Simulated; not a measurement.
# BeCl: one candidate structure, part 3 of 3

Where does BeCl go from the start given, random cell with space group Ama2 (No. 40)?

DFT PBE, scalar-relativistic, plane waves, PAW.

**5. Second relaxation, mesh chosen anew (candidate A)**

File input.yaml:

```yaml
crystal:
  lattice:
    - [2.0211930352, -2.9797592408, 0.0]
    - [2.0211930352, 2.9797592408, 0.0]
    - [0.0, 0.0, 5.3414417613]
  atoms:
    - { symbol: Be, position: [0.9846055128, 0.0153944872, 0.25] }
    - { symbol: Be, position: [0.0153944872, 0.9846055128, 0.75] }
    - { symbol: Cl, position: [0.3636161987, 0.6363838013, 0.75] }
    - { symbol: Cl, position: [0.6363838013, 0.3636161987, 0.25] }
basis:
  ecutwfc: 420
kpoints:
  mp_grid: { grid: [14, 14, 10] }
hamiltonian:
  xc: pbe
scf:
  occupations: { method: gaussian, width: 0.1 }
output:
  forces: true
  stress: true
  eigenvalues: true
relax:
  adjacent_minimum: "off"
  f_tol: 0.01
  max_steps: 80
  cell: { stress_tol: 0.05 }
```

Launch:

```bash
> dft run input.yaml --threads 1 --pin off --max-ram 2560MiB --backend cpu --events-out ev --progress --plain --runs-dir out
```

What it wrote (excerpt; [...] marks lines left out):

```text
Warning: RAYON_NUM_THREADS=1 ignored (pool sized by the plan → 1); use --threads N
[...]
Pseudopotentials: kind: paw
Pseudopotential: Be, paw, valence charge 2, recommended cutoff 420 eV (normal), Be.paw
Pseudopotential: Cl, paw, valence charge 7, recommended cutoff 420 eV (normal), Cl.paw
Functional definition: PBE
[...]
Crystal: 4 atoms, lattice volume = 64.339 Å³
[...]
  cell:  # Å, volume = 64.3395 Å³
    - [2.0211930352, -2.9797592408, 0.0]
    - [2.0211930352, 2.9797592408, 0.0]
    - [0.0, 0.0, 5.3414417613]
  atoms:
    - { symbol: Be, position: [0.9846055127999997, 0.015394487200000084, 0.24999999999999997] }
    - { symbol: Be, position: [0.015394487200000084, 0.9846055127999997, 0.7499999999999999] }
    - { symbol: Cl, position: [0.36361619869999995, 0.6363838012999999, 0.7499999999999999] }
    - { symbol: Cl, position: [0.6363838012999999, 0.36361619869999995, 0.24999999999999997] }
```

Wall time 25 s (1 thread of Intel Xeon Platinum 8488C (Sapphire Rapids), shared host); peak memory 0.58 GiB.

Relaxation path:

```
step  E - E(step 1) (eV/cell)  largest force component (eV/Å)  pressure (GPa)  volume (Å³)
   1                   0.0000                          0.0014            0.00        64.34
   2                   0.0000                          0.0014            0.00        64.34
```

Step 1 is the start. Step 2 repeats the geometry before it on a plane-wave basis chosen anew for that cell, so its energy need not be comparable with the rows above.

Lengths and angles in the start's conventional setting:

|  | before | after | change |
| --- | --- | --- | --- |
| a (Å) | 4.042 | 4.042 | 0.0 % |
| b (Å) | 5.960 | 5.960 | 0.0 % |
| c (Å) | 5.341 | 5.341 | 0.0 % |
| volume (Å³/atom) | 16.08 | 16.08 | 0.0 % |
| shortest distance (Å) | 2.075 | 2.075 | 0.0 % |
| space group (0.01 Å) | Cmcm | Cmcm | same |

Forces and stress were held to the start's 8 operations: a distortion of lower symmetry was not tested.

**6. Changed: occupations.method fermi_dirac, n_extra_bands 8**

Edit input.yaml of step 5 so:

```diff
@@ -17,11 +17,7 @@
 scf:
-  occupations: { method: gaussian, width: 0.1 }
+  occupations: { method: fermi_dirac, width: 0.1 }
+  n_extra_bands: 8
 output:
   forces: true
+  eigenvalues: true
   stress: true
-  eigenvalues: true
-relax:
-  adjacent_minimum: "off"
-  f_tol: 0.01
-  max_steps: 80
-  cell: { stress_tol: 0.05 }
```

Launch:

```bash
> dft run input.yaml --threads 1 --pin off --max-ram 2560MiB --backend cpu --events-out ev --progress --plain --runs-dir out
```

What it wrote (excerpt; [...] marks lines left out):

```text
Warning: RAYON_NUM_THREADS=1 ignored (pool sized by the plan → 1); use --threads N
scf.n_extra_bands = 8 over 9 filled bands (N_el = 18.0): the run solves 17 bands
[...]
Pseudopotentials: kind: paw
Pseudopotential: Be, paw, valence charge 2, recommended cutoff 420 eV (normal), Be.paw
Pseudopotential: Cl, paw, valence charge 7, recommended cutoff 420 eV (normal), Cl.paw
Functional definition: PBE
[...]
Crystal: 4 atoms, lattice volume = 64.339 Å³
[...]
  atom   4  Cl     0.00000000    -0.00986205     0.00000000
[...]
--- Stress (GPa, compression-positive) ---
        0.181800       0.000000      -0.000000
        0.000000       0.082045       0.000000
       -0.000000       0.000000       0.043506
  P = ⅓ Tr σ = 0.1025 GPa (1.025 kbar)
--- Band table (eV; the first three rows and the last of 342) ---
  k-point 0: bands = ["-11.9879", "-10.9875", "-1.0953", "0.5211", "0.6902", "0.6994", "1.1008", "2.8931", "5.2256", "8.1769", "8.7815", "9.3148", "9.6160", "9.9385", "11.3696", "14.9922", "15.1917"]
[...]
```

It took 14 s on 1 thread of Intel Xeon Platinum 8488C (Sapphire Rapids), shared host; peak memory 0.59 GiB.

```
    run     ending        energy change  pressure (GPa)  gap (eV)  force (eV/Å)  cycles  time
 step 5  converged                    0             0.0      0.00          0.00       -  25 s
variant  converged  +0.1 meV/atom (σ→0)             0.1      0.00          0.01       7  14 s
```

Changing the smearing and band count leaves the energy as it was (+0.1 meV/atom).

**7. Results**

What follows sums up all 3 parts. Changes of volume or cell count from the first structure of part 1.

Formation energies count from the elements, computed with the same settings in runs not shown here.

Rows marked E are candidates relaxed earlier by the same steps.

```
candidate                                       start  space group at the end  atoms  volume (Å³/atom)  energy above the lowest (meV/atom)  gap on the mesh (eV)  formation energy (eV/atom)
       E2                    MnAs type (Pnma, No. 62)                    Pnma      8             17.31                                 0.0                  0.00                      -0.436
        A  random cell with space group Ama2 (No. 40)                    Cmcm      4             16.08                               508.0                  0.00                      +0.072
       E1            NaTl (B32) type (Fd-3m, No. 227)                   Fd-3m      4             17.57                              1409.9                  0.00                      +0.974
```

E2 (Pnma) is lowest, 508 meV/atom under A. Other structures, not tried here, may lie lower. Candidate A ended in another space group than at the start: Ama2 to Cmcm. With -0.44 eV/atom the lowest lies under the elements, which doesn't yet make it stable against other compounds of them. The final runs have no spin polarisation, so no magnetic state was tried and one may lie lower.
